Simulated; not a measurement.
# SiSn3O8: the cell at several levels of theory

Aim: relax SiSn3O8 in the rutile host structure with PBE, r2SCAN and PBEsol and see how far the functionals disagree on the cell. This is a trial cell built on a prototype, not taken from a measured structure, and it needn't be the compound's ground state.

The runs shown are made with an electronic-structure code. PAW datasets, plane waves, zero pressure. All values are calculated for a non-magnetic cell, which may be hypothetical.

**1. The system as given**

It is orthorhombic, Cmmm (No. 65); conventional cell a = 6.610 Å, b = 6.610 Å, c = 6.293 Å, 11.45 Å³ an atom. Near Si stand 6 O at 2.02–2.03 Å; near Sn stand 6 O at 2.02–2.03 Å; near O stand 1 Si at 2.02 Å and 2 Sn at 2.03 Å; near O stand 2 Sn at 2.02–2.03 Å and 1 Si at 2.03 Å.

Coordinates:

```xyz
12
Lattice="3.3049 -3.3049 0.0000 3.3049 3.3049 0.0000 0.0000 0.0000 6.2925" Properties=species:S:1:pos:R:3 pbc="T T T"
Si    3.3049    0.0000    0.0000
Sn    0.0000    0.0000    4.7194
O     1.2825    0.0000    0.0000
O     5.3273    0.0000    0.0000
O     3.3049   -1.2825    4.7194
O     3.3049    1.2825    4.7194
Sn    3.3049    0.0000    3.1463
Sn    0.0000    0.0000    1.5731
O     1.2825    0.0000    3.1463
O     5.3273    0.0000    3.1463
O     3.3049   -1.2825    1.5731
O     3.3049    1.2825    1.5731
```

**2. Relaxing with PBE**

input.yaml

```yaml
crystal:
  lattice:
    - [3.30491339, -3.30491339, 0.0]
    - [3.30491339, 3.30491339, 0.0]
    - [0.0, 0.0, 6.29253137]
  atoms:
    - { symbol: Si, position: [0.5, 0.5, 0.0] }
    - { symbol: Sn, position: [0.0, 0.0, 0.75] }
    - { symbol: O, position: [0.1940277, 0.1940277, 0.0] }
    - { symbol: O, position: [0.8059723, 0.8059723, 0.0] }
    - { symbol: O, position: [0.6940277, 0.3059723, 0.75] }
    - { symbol: O, position: [0.3059723, 0.6940277, 0.75] }
    - { symbol: Sn, position: [0.5, 0.5, 0.5] }
    - { symbol: Sn, position: [0.0, 0.0, 0.25] }
    - { symbol: O, position: [0.1940277, 0.1940277, 0.5] }
    - { symbol: O, position: [0.8059723, 0.8059723, 0.5] }
    - { symbol: O, position: [0.6940277, 0.3059723, 0.25] }
    - { symbol: O, position: [0.3059723, 0.6940277, 0.25] }
kpoints:
  mp_grid: { grid: [6, 6, 4] }
hamiltonian:
  xc: pbe
scf:
  occupations: { method: fermi_dirac, width: 0.02 }
relax:
  f_tol: 0.005
  cell: {}
```

The program printed:

```text
Engine: dft, x86_64-unknown-linux-gnu
Pseudopotentials: kind: paw
Pseudopotential: Si, paw, valence charge 4, recommended cutoff 420 eV (normal), Si.paw
Pseudopotential: Sn, paw, valence charge 14, recommended cutoff 420 eV (normal), Sn.paw
Pseudopotential: O, paw, valence charge 6, recommended cutoff 420 eV (normal), O.paw
Functional definition: PBE
  parameter kappa = 0.804
  parameter beta = 0.06672455060314922
  exchange = pbe_x(kappa = kappa, mu = beta*pi^2/3)
  correlation = pbe_c(beta = beta)
Crystal: 12 atoms, lattice volume = 137.460 Å³
Basis set: ecut = 420 eV, 2685 PW (Γ), exchange–correlation on 64×64×90 points (8 copies of the dense FFT grid, shifted against one another)
Bands: 59, of which v1, the nominal top of the filled ones, is band 47 counted from 1 (46 counted from 0)
Symmetry: 8 space group operations
Space group: Cmmm (ITA 65), of the structure as read, at distance tolerance 5.2e-5 Å
k-points: 39 of 144
Non-local potential: Si, projectors of the file, l = 0: 2, l = 1: 2, l = 2: 2
Non-local potential: Sn, projectors of the file, l = 0: 2, l = 1: 2, l = 2: 2, l = 3: 2
Non-local potential: O, projectors of the file, l = 0: 2, l = 1: 2, l = 2: 1
PAW form: soft (Blöchl's): semilocal exchange-correlation on the pseudo side does not see the compensation charge
PAW one-centre angular grid: Si, 110 points (default); XC on 64 Gauss nodes
PAW one-centre angular grid: Sn, 590 points (default); XC on 64 Gauss nodes
PAW one-centre angular grid: O, 110 points (default); XC on 64 Gauss nodes
Initial density: superposition of atomic densities (neutral atoms: chi_scale 0, normalization atom), corrected by the library's trained network
Initial wavefunctions: pseudopotential atomic-orbital guess
Functional: x = pbe(κ = 0.804, μ = 0.2195149727645171), c = pbe(β = 0.06672455060314922)
SCF iter   1: F=—  HF=-23247.652945 eV  |F-HF|=—  |Δ(HF+E_count)|=         —  Δρ=1.58e-3  dr2=2.75e-3  ethr=1.77e-3  ⟨swp⟩=6.3  Hψ=9646  notcnv=0  defer=32
preconditioner: auto → Resta (q_TF=auto, 2.561 Å⁻¹)  ε∞=3.7  [insulator: Δε(μ)=1.189 eV  Ē_g=18.783 eV  σ=0.020 eV  W_gap=1.00  n_scr=36 (ndim 8)  ℏωp=30.7 eV  f_vac=0.009  D(μ)=0.00/eV (n_scr^D=0)  ε∞_Penn≈3.7]
SCF iter   2: F=—  HF=-23247.654930 eV  |F-HF|=—  |Δ(HF+E_count)|=   1.99e-3  Δρ=8.49e-4  dr2=7.01e-4  ethr=2.93e-6  ⟨swp⟩=2.9  Hψ=4797  notcnv=0  defer=219
SCF iter   3: F=—  HF=-23247.655758 eV  |F-HF|=—  |Δ(HF+E_count)|=   8.28e-4  Δρ=2.16e-4  dr2=7.51e-5  ethr=7.46e-7  ⟨swp⟩=2.0  Hψ=3543  notcnv=0  defer=219
SCF iter   4: F=—  HF=-23247.655951 eV  |F-HF|=—  |Δ(HF+E_count)|=   1.93e-4  Δρ=6.85e-5  dr2=7.70e-6  ethr=7.99e-8  ⟨swp⟩=2.9  Hψ=4329  notcnv=0  defer=219
SCF iter   5: F=—  HF=-23247.655952 eV  |F-HF|=—  |Δ(HF+E_count)|=   1.48e-6  Δρ=1.53e-5  dr2=3.11e-7  ethr=8.20e-9  ⟨swp⟩=2.2  Hψ=3249  notcnv=0  defer=219
SCF iter   6: F=-23247.655953 eV  HF=-23247.655953 eV  |F-HF|=2.45e-9  |Δ(HF+E_count)|=   3.05e-7  Δρ=4.07e-6  dr2=2.19e-8  ethr=1.06e-10  ⟨swp⟩=5.0  Hψ=8107  notcnv=0
SCF 1 converged in 6 iterations: F = -23247.655953 eV  dr2 = 2.19e-8
relax step   1: F+E_penalty+E_count = -23247.65595271 eV  Δ(F+E_penalty+E_count) = +0.000e0 eV  max|allowed force component| = 3.541e0 eV/Å  Δτ_max = 0.0000 Å  P = +3.155 GPa  Ω = 137.460 Å³  (6 SCF iters, dr2 threshold 1.00e-7 eV, accepted)
Crystal: 12 atoms, lattice volume = 139.381 Å³
Basis set: ecut = 420 eV, 2733 PW (Γ), exchange–correlation on 64×64×90 points (8 copies of the dense FFT grid, shifted against one another)
Initial density: handed on by an earlier stage of this run
Initial wavefunctions: those handed on with the density
iter 1 solved again at ethr=3.82e-4 eV; its pass at ethr=3.10e-3 eV (dr2=3.59e-1 eV) is discarded
SCF iter   1: F=—  HF=-23249.294580 eV  |F-HF|=—  |Δ(HF+E_count)|=         —  Δρ=2.05e-2  dr2=3.69e-1  ethr=3.82e-4  ⟨swp⟩=2.3  Hψ=12505  notcnv=0
preconditioner: auto → Resta (q_TF=auto, 2.555 Å⁻¹)  ε∞=3.6  [insulator: Δε(μ)=1.021 eV  Ē_g=18.769 eV  σ=0.020 eV  W_gap=1.00  n_scr=36 (ndim 8)  ℏωp=30.5 eV  f_vac=0.019  D(μ)=0.00/eV (n_scr^D=0)  ε∞_Penn≈3.6]
SCF iter   2: F=—  HF=-23249.219904 eV  |F-HF|=—  |Δ(HF+E_count)|=   7.47e-2  Δρ=9.39e-3  dr2=5.38e-2  ethr=3.82e-4  ⟨swp⟩=4.6  Hψ=4730  notcnv=0
SCF iter   3: F=—  HF=-23249.214122 eV  |F-HF|=—  |Δ(HF+E_count)|=   5.78e-3  Δρ=3.71e-3  dr2=1.09e-2  ethr=5.73e-5  ⟨swp⟩=2.6  Hψ=3651  notcnv=0  defer=272
SCF iter   4: F=—  HF=-23249.213291 eV  |F-HF|=—  |Δ(HF+E_count)|=   8.31e-4  Δρ=9.66e-4  dr2=7.17e-4  ethr=1.16e-5  ⟨swp⟩=2.1  Hψ=3206  notcnv=0  defer=272
SCF iter   5: F=—  HF=-23249.213594 eV  |F-HF|=—  |Δ(HF+E_count)|=   3.03e-4  Δρ=3.20e-4  dr2=1.26e-4  ethr=7.63e-7  ⟨swp⟩=2.0  Hψ=2977  notcnv=0  defer=272
SCF iter   6: F=—  HF=-23249.213583 eV  |F-HF|=—  |Δ(HF+E_count)|=   1.05e-5  Δρ=1.17e-4  dr2=1.45e-5  ethr=1.34e-7  ⟨swp⟩=2.0  Hψ=3191  notcnv=0  defer=272
SCF iter   7: F=—  HF=-23249.213585 eV  |F-HF|=—  |Δ(HF+E_count)|=   1.94e-6  Δρ=3.57e-5  dr2=1.28e-6  ethr=1.54e-8  ⟨swp⟩=2.0  Hψ=3037  notcnv=0  defer=272
SCF iter   8: F=-23249.213586 eV  HF=-23249.213586 eV  |F-HF|=9.45e-8  |Δ(HF+E_count)|=   1.06e-6  Δρ=1.67e-5  dr2=3.00e-7  ethr=1.28e-9  ⟨swp⟩=4.7  Hψ=7527  notcnv=0
SCF 2 converged in 8 iterations: F = -23249.213586 eV  dr2 = 3.00e-7
relax step   2: F+E_penalty+E_count = -23249.21358637 eV  Δ(F+E_penalty+E_count) = -1.558e0 eV  max|allowed force component| = 1.267e0 eV/Å  Δτ_max = 0.1219 Å  P = -4.420 GPa  Ω = 139.381 Å³  energy of the carried Pulay correction = -9.890e-3 eV  (8 SCF iters, dr2 threshold 1.20e-6 eV, accepted)
Crystal: 12 atoms, lattice volume = 133.689 Å³
Basis set: ecut = 420 eV, 2581 PW (Γ), exchange–correlation on 64×64×90 points (8 copies of the dense FFT grid, shifted against one another)
iter 1 solved again at ethr=4.89e-4 eV; its pass at ethr=3.10e-3 eV (dr2=4.60e-1 eV) is discarded
SCF iter   1: F=—  HF=-23249.550807 eV  |F-HF|=—  |Δ(HF+E_count)|=         —  Δρ=1.94e-2  dr2=4.66e-1  ethr=4.89e-4  ⟨swp⟩=3.7  Hψ=11475  notcnv=0
preconditioner: auto → Resta (q_TF=auto, 2.573 Å⁻¹)  ε∞=3.6  [insulator: Δε(μ)=1.119 eV  Ē_g=19.173 eV  σ=0.020 eV  W_gap=1.00  n_scr=36 (ndim 8)  ℏωp=31.1 eV  f_vac=0.004  D(μ)=0.00/eV (n_scr^D=0)  ε∞_Penn≈3.6]
SCF iter   2: F=—  HF=-23249.461754 eV  |F-HF|=—  |Δ(HF+E_count)|=   8.91e-2  Δρ=8.88e-3  dr2=1.07e-1  ethr=4.89e-4  ⟨swp⟩=2.2  Hψ=2874  notcnv=0  defer=270
SCF iter   3: F=—  HF=-23249.441024 eV  |F-HF|=—  |Δ(HF+E_count)|=   2.07e-2  Δρ=1.12e-3  dr2=1.87e-3  ethr=1.14e-4  ⟨swp⟩=3.0  Hψ=3239  notcnv=0  defer=273
SCF iter   4: F=—  HF=-23249.440662 eV  |F-HF|=—  |Δ(HF+E_count)|=   3.62e-4  Δρ=2.95e-4  dr2=1.63e-4  ethr=1.99e-6  ⟨swp⟩=2.3  Hψ=3386  notcnv=0  defer=273
SCF iter   5: F=—  HF=-23249.441096 eV  |F-HF|=—  |Δ(HF+E_count)|=   4.34e-4  Δρ=7.52e-5  dr2=7.19e-6  ethr=1.73e-7  ⟨swp⟩=2.7  Hψ=4182  notcnv=0  defer=273
SCF iter   6: F=-23249.441100 eV  HF=-23249.441100 eV  |F-HF|=4.07e-8  |Δ(HF+E_count)|=   3.81e-6  Δρ=2.10e-5  dr2=6.15e-7  ethr=1.28e-9  ⟨swp⟩=5.0  Hψ=8298  notcnv=0
SCF 3 converged in 6 iterations: F = -23249.441100 eV  dr2 = 6.15e-7
relax step   3: F+E_penalty+E_count = -23249.44109978 eV  Δ(F+E_penalty+E_count) = -2.275e-1 eV  max|allowed force component| = 9.624e-1 eV/Å  Δτ_max = 0.1235 Å  P = +3.857 GPa  Ω = 133.689 Å³  energy of the carried Pulay correction = +1.982e-2 eV  (6 SCF iters, dr2 threshold 1.20e-6 eV, accepted)
[... 12 lines left out ...]
relax step   4: F+E_penalty+E_count = -23249.57745297 eV  Δ(F+E_penalty+E_count) = -1.364e-1 eV  max|allowed force component| = 1.863e-1 eV/Å  Δτ_max = 0.0460 Å  P = +0.389 GPa  Ω = 135.701 Å³  energy of the carried Pulay correction = +9.175e-3 eV  (7 SCF iters, dr2 threshold 1.20e-6 eV, accepted)
[... 9 lines left out ...]
relax step   5: F+E_penalty+E_count = -23249.58214598 eV  Δ(F+E_penalty+E_count) = -4.693e-3 eV  max|allowed force component| = 7.989e-2 eV/Å  Δτ_max = 0.0070 Å  P = +0.014 GPa  Ω = 135.930 Å³  energy of the carried Pulay correction = +7.976e-3 eV  (5 SCF iters, dr2 threshold 1.20e-6 eV, accepted)
[... 9 lines left out ...]
relax step   6: F+E_penalty+E_count = -23249.58224708 eV  Δ(F+E_penalty+E_count) = -1.011e-4 eV  max|allowed force component| = 6.955e-3 eV/Å  Δτ_max = 0.0017 Å  P = +0.004 GPa  Ω = 135.955 Å³  energy of the carried Pulay correction = +7.842e-3 eV  (5 SCF iters, dr2 threshold 3.99e-7 eV, accepted)
[... 9 lines left out ...]
relax step   7: F+E_penalty+E_count = -23249.58217747 eV  Δ(F+E_penalty+E_count) = +6.961e-5 eV  max|allowed force component| = 6.425e-4 eV/Å  Δτ_max = 0.0005 Å  P = +0.001 GPa  Ω = 135.970 Å³  energy of the carried Pulay correction = +7.764e-3 eV  (5 SCF iters, dr2 threshold 3.02e-9 eV, accepted)
[... 9 lines left out ...]
relax step   8: F+E_penalty+E_count = -23249.57575264 eV  Δ(F+E_penalty+E_count) = +6.425e-3 eV  max|allowed force component| = 4.133e-4 eV/Å  Δτ_max = 0.0000 Å  P = -0.056 GPa  Ω = 135.970 Å³  stress off target by 1.49e-1 GPa  SCF on the basis re-selected at this cell (its energy is not comparable with the rows above)  (6 SCF iters)
[... 9 lines left out ...]
relax step   9: F+E_penalty+E_count = -23249.57593311 eV  Δ(F+E_penalty+E_count) = -1.805e-4 eV  max|allowed force component| = 2.138e-3 eV/Å  Δτ_max = 0.0002 Å  P = +0.014 GPa  Ω = 135.938 Å³  energy of the carried Pulay correction = +1.565e-4 eV  (4 SCF iters, dr2 threshold 5.55e-8 eV, accepted)
iter 1 solved again at ethr=2.28e-7 eV; its pass at ethr=3.10e-3 eV (dr2=2.14e-4 eV) is discarded
SCF iter   1: F=—  HF=-23249.575590 eV  |F-HF|=—  |Δ(HF+E_count)|=         —  Δρ=7.05e-6  dr2=3.47e-8  ethr=2.28e-7  ⟨swp⟩=3.9  Hψ=16114  notcnv=0
eigensolver tolerance schedule: the retry pair's looser diagonalisation over-reported the residual by 6159.97 of it (diagonalisation noise at 0.83 of the residual, at the tolerance the schedule requests for it); recorded, not acted on — ethr = c·dr2/N_el stays at c = 1.0e-1
preconditioner: auto → Resta (q_TF=auto, 2.566 Å⁻¹)  ε∞=3.6  [insulator: Δε(μ)=1.008 eV  Ē_g=19.046 eV  σ=0.020 eV  W_gap=1.00  n_scr=36 (ndim 8)  ℏωp=30.9 eV  f_vac=0.012  D(μ)=0.00/eV (n_scr^D=0)  ε∞_Penn≈3.6]
SCF iter   2: F=—  HF=-23249.575757 eV  |F-HF|=—  |Δ(HF+E_count)|=   1.68e-4  Δρ=3.53e-6  dr2=1.05e-8  ethr=3.69e-11  ⟨swp⟩=3.3  Hψ=5981  notcnv=0
SCF iter   3: F=—  HF=-23249.575757 eV  |F-HF|=—  |Δ(HF+E_count)|=   1.73e-9  Δρ=1.89e-6  dr2=2.50e-9  ethr=1.12e-11  ⟨swp⟩=2.1  Hψ=2826  notcnv=0
SCF iter   4: F=—  HF=-23249.575757 eV  |F-HF|=—  |Δ(HF+E_count)|=   3.07e-9  Δρ=6.52e-7  dr2=3.40e-10  ethr=2.66e-12  ⟨swp⟩=2.0  Hψ=3549  notcnv=0
SCF iter   5: F=-23249.575757 eV  HF=-23249.575757 eV  |F-HF|=3.64e-11  |Δ(HF+E_count)|=  3.27e-11  Δρ=3.23e-7  dr2=9.56e-11  ethr=1.00e-12  ⟨swp⟩=7.1  Hψ=9124  notcnv=0
SCF 10 converged in 5 iterations: F = -23249.575757 eV  dr2 = 9.56e-11
relax step  10: F+E_penalty+E_count = -23249.57575749 eV  Δ(F+E_penalty+E_count) = +1.756e-4 eV  max|allowed force component| = 2.195e-3 eV/Å  Δτ_max = 0.0000 Å  P = +0.013 GPa  Ω = 135.938 Å³  stress off target by 1.77e-2 GPa  SCF on the basis re-selected at this cell (its energy is not comparable with the rows above)  (5 SCF iters)
basis re-selected at this cell: Δ(F+E_penalty+E_count) = +1.756e-4 eV, ΔP = -0.001 GPa vs the last step (what re-selecting the basis moved, of the pressure what is left beyond the Pulay correction that the steps carried, after the strain that the cell walked since its last selection, with what the two solves' SCF thresholds leave and, on support functions, any second-order correction that the steps lacked; it is no measure of the basis error at this ecutwfc). This SCF's stress stands 1.77e-2 GPa from its target on what of the cell is left free (relax.cell.stress_tol is 5.00e-2 GPa) and its largest allowed force component is 2.20e-3 eV/Å (relax.f_tol is 5.00e-3 eV/Å): within both
SCF converged after 5 iterations
Free energy (F): -23249.575757 eV
Harris-Foulkes:  -23249.575757 eV  (|F-HF|=3.64e-11)
Internal energy: -23249.575757 eV  (E = F + TS)
E sigma→0 (E₀):  -23249.575757 eV
Fermi energy:    9.861464 eV
--- Per-component energies (eV) ---
  E_band       = -186.876198
  E_kinetic    = 2020.425303
  E_local      = -5029.576673  (includes V_loc(G=0)·N_el)
  E_nonlocal   = 317.961849
  E_hartree    = 2497.530865
  E_xc         = -1784.906435
  E_vxc        = -1081.123596  (∫ρ·V_xc dr)
  E_paw        = -14222.895529  (= ΣΔE_a)
  E_vpaw       = -1409.644561  (= ΣTr[D̂ρ^β])
  E_aug_tail   = 0.019942  (compensation charges beyond the density's cutoff)
  E_ewald      = -7048.135079
  E_smearing   = -0.000000  (= −TS)
  E_closure    = -0.000000  (closes the sum)
  Σ components = -23249.575757   (vs F -23249.575757, Δ=0.00e0)
--- Forces (eV/Å), atoms counted from 1 ---
  atom   1  Si    -0.00000000     0.00000000     0.00000000
  atom   2  Sn     0.00000000     0.00000000     0.00061972
  atom   3  O      0.00087237     0.00000000     0.00000000
  atom   4  O     -0.00087237     0.00000000     0.00000000
  atom   5  O      0.00000000    -0.00109259     0.00160947
  atom   6  O      0.00000000     0.00109259     0.00160947
  atom   7  Sn     0.00000000     0.00000000     0.00000000
  atom   8  Sn     0.00000000     0.00000000    -0.00061972
  atom   9  O     -0.00219515     0.00000000     0.00000000
  atom  10  O      0.00219515     0.00000000     0.00000000
  atom  11  O      0.00000000    -0.00109259    -0.00160947
  atom  12  O      0.00000000     0.00109259    -0.00160947
  max |Σ_I F_I| component: 6.51e-19 eV/Å
--- Stress (GPa, compression-positive) ---
        0.017705       0.000000       0.000000
        0.000000       0.007643       0.000000
        0.000000       0.000000       0.013526
  P = ⅓ Tr σ = 0.0130 GPa (0.130 kbar)
--- Band table (eV; the first three rows and the last of 39) ---
  k-point 0: bands = ["-12.1187", "-12.0237", "-11.5285", "-11.4857", "-11.3846", "-11.3069", "-11.1868", "-11.1801", "-11.1740", "-11.1315", "-11.0609", "-11.0107", "-10.9992", "-10.9925", "-10.9649", "-10.2054", "-8.4955", "-8.3508", "-8.3121", "-7.9704", "-7.0859", "-6.8179", "-6.7929", "0.4624", "1.4474", "1.8667", "4.2571", "4.3065", "4.6072", "4.8572", "5.0032", "5.2092", "5.4045", "5.6110", "5.9989", "6.2177", "6.5779", "7.0592", "7.1717", "7.3745", "7.5103", "7.6600", "7.7931", "8.1268", "8.4767", "8.6743", "9.3573", "10.3653", "13.9911", "14.7975", "14.8086", "15.9854", "17.2496", "17.8344", "19.0699", "19.5358", "19.8905", "19.9013", "20.1562"]
  k-point 1: bands = ["-12.0726", "-11.9272", "-11.5341", "-11.5314", "-11.3424", "-11.3358", "-11.2896", "-11.1738", "-11.1624", "-11.1151", "-11.0698", "-11.0164", "-11.0159", "-11.0095", "-10.9941", "-10.1273", "-9.1653", "-8.0649", "-7.8517", "-7.6985", "-7.2167", "-6.9942", "-6.8972", "0.3328", "1.1829", "2.7593", "4.3720", "4.3723", "4.5172", "5.0062", "5.0223", "5.5611", "5.6149", "5.7117", "5.7344", "5.9350", "6.0722", "6.6440", "6.6637", "6.9881", "7.2385", "7.6879", "8.0620", "8.1069", "8.5521", "8.6808", "9.2564", "11.3231", "13.8332", "14.8964", "15.3363", "16.6168", "17.3605", "17.7994", "18.4988", "18.9601", "19.4339", "20.1757", "20.2236"]
  k-point 2: bands = ["-12.0180", "-11.6852", "-11.6436", "-11.5852", "-11.5397", "-11.2989", "-11.2351", "-11.1735", "-11.1317", "-11.1021", "-11.0887", "-11.0726", "-11.0438", "-11.0079", "-10.9960", "-9.9617", "-9.5993", "-7.6236", "-7.6169", "-7.4569", "-7.4019", "-7.2250", "-7.1247", "0.2100", "1.1549", "4.0232", "4.1162", "4.3595", "4.5054", "4.9236", "5.1932", "5.4255", "5.5157", "5.8861", "5.9341", "5.9934", "6.1314", "6.2703", "6.2814", "6.3220", "6.3361", "7.7835", "8.2444", "8.3864", "8.5390", "8.6822", "9.1066", "12.6386", "13.0144", "15.1574", "15.9891", "17.2156", "17.9603", "17.9774", "18.1115", "18.2538", "18.3957", "19.8796", "20.4001"]
  k-point 38: bands = ["-11.8913", "-11.6984", "-11.6903", "-11.6567", "-11.6345", "-11.5488", "-11.2238", "-11.1598", "-11.1478", "-11.0917", "-11.0905", "-11.0746", "-11.0455", "-10.9994", "-10.9935", "-8.7702", "-8.4055", "-8.3372", "-8.1227", "-7.7336", "-7.7242", "-7.5737", "-7.5251", "1.6502", "1.6523", "2.0851", "2.4950", "4.6069", "4.8166", "4.8744", "4.9018", "5.1969", "5.5744", "5.7011", "5.8462", "5.9487", "6.2934", "6.5933", "6.9311", "7.5517", "7.7587", "7.8098", "8.1914", "8.4605", "8.4658", "8.5779", "8.6302", "13.3802", "13.8343", "13.8407", "15.8624", "16.8718", "17.1732", "18.2497", "18.6032", "19.1254", "19.4723", "19.6402", "19.6452"]
--- Relaxed structure (8 steps of the walk, 8 accepted, 2 SCFs on fresh bases) ---
  F+E_penalty+E_count = -23249.57575749 eV   max|allowed force component| = 2.195e-3 eV/Å   (the final SCF, on the basis selected at the relaxed cell)
  cell:  # Å, volume = 135.9383 Å³
    - [3.301552166366925, -3.3094785706954783, 0.0]
    - [3.301552166366925, 3.3094785706954783, 0.0]
    - [0.0, 0.0, 6.2206273511760815]
  atoms:
    - { symbol: Si, position: [0.5, 0.5, 3.5465051192892665e-19] }
    - { symbol: Sn, position: [-9.705039280730692e-20, 7.791369563403514e-20, 0.7610357139194109] }
    - { symbol: O, position: [0.21787596962542843, 0.21787596962542843, 3.5465051192892665e-19] }
    - { symbol: O, position: [0.7821240303745715, 0.7821240303745715, 3.5465051192892665e-19] }
    - { symbol: O, position: [0.682663050296797, 0.31733694970320303, 0.7782354898891132] }
    - { symbol: O, position: [0.31733694970320303, 0.682663050296797, 0.7782354898891132] }
    - { symbol: Sn, position: [0.5, 0.5, 0.49999999999999994] }
    - { symbol: Sn, position: [-9.705039280730692e-20, 7.791369563403514e-20, 0.23896428608058887] }
    - { symbol: O, position: [0.19187025178977507, 0.19187025178977507, 0.49999999999999994] }
    - { symbol: O, position: [0.808129748210225, 0.808129748210225, 0.49999999999999994] }
    - { symbol: O, position: [0.682663050296797, 0.31733694970320303, 0.2217645101108868] }
    - { symbol: O, position: [0.31733694970320303, 0.682663050296797, 0.2217645101108868] }
```

It took 17 s on 1 × NVIDIA H100 80GB HBM3 with 2 threads of AMD EPYC 7R13 (Zen 3), shared host; peak host memory 1.2 GiB.

The path of the relaxation:

| step | energy change (meV/atom) | largest force (eV/Å) | pressure (GPa) | volume (Å³/atom) |
| --- | --- | --- | --- | --- |
| 1 | 0.0 | 3.5410 | 3.16 | 11.455 |
| 2 | -129.8 | 1.2672 | -4.42 | 11.615 |
| 3 | -148.8 | 0.9624 | 3.86 | 11.141 |
| 4 | -160.1 | 0.1863 | 0.39 | 11.308 |
| 5 | -160.5 | 0.0799 | 0.01 | 11.327 |
| 6 | -160.5 | 0.0070 | 0.00 | 11.330 |
| 7 | -160.5 | 0.0006 | 0.00 | 11.331 |
| 8 | -160.0 | 0.0004 | -0.06 | 11.331 |
| 9 | -160.0 | 0.0021 | 0.01 | 11.328 |
| 10 | -160.0 | 0.0022 | 0.01 | 11.328 |

Step 8 solves the same cell on a plane-wave basis chosen anew, so the energy can jump there without a move.

The table lists every geometry solved, with passes on a fresh basis, whose energies don't compare exactly with the rows above.

|  | before | after | change |
| --- | --- | --- | --- |
| a (Å) | 6.610 | 6.603 | -0.10 % |
| b (Å) | 6.610 | 6.619 | +0.14 % |
| c (Å) | 6.293 | 6.221 | -1.14 % |
| volume (Å³/atom) | 11.455 | 11.328 | -1.11 % |
| shortest distance (Å) | 2.022 | 1.834 | -9.30 % |
| space group | Cmmm | Cmmm | same |

(Part 1 of 3 ends here.)
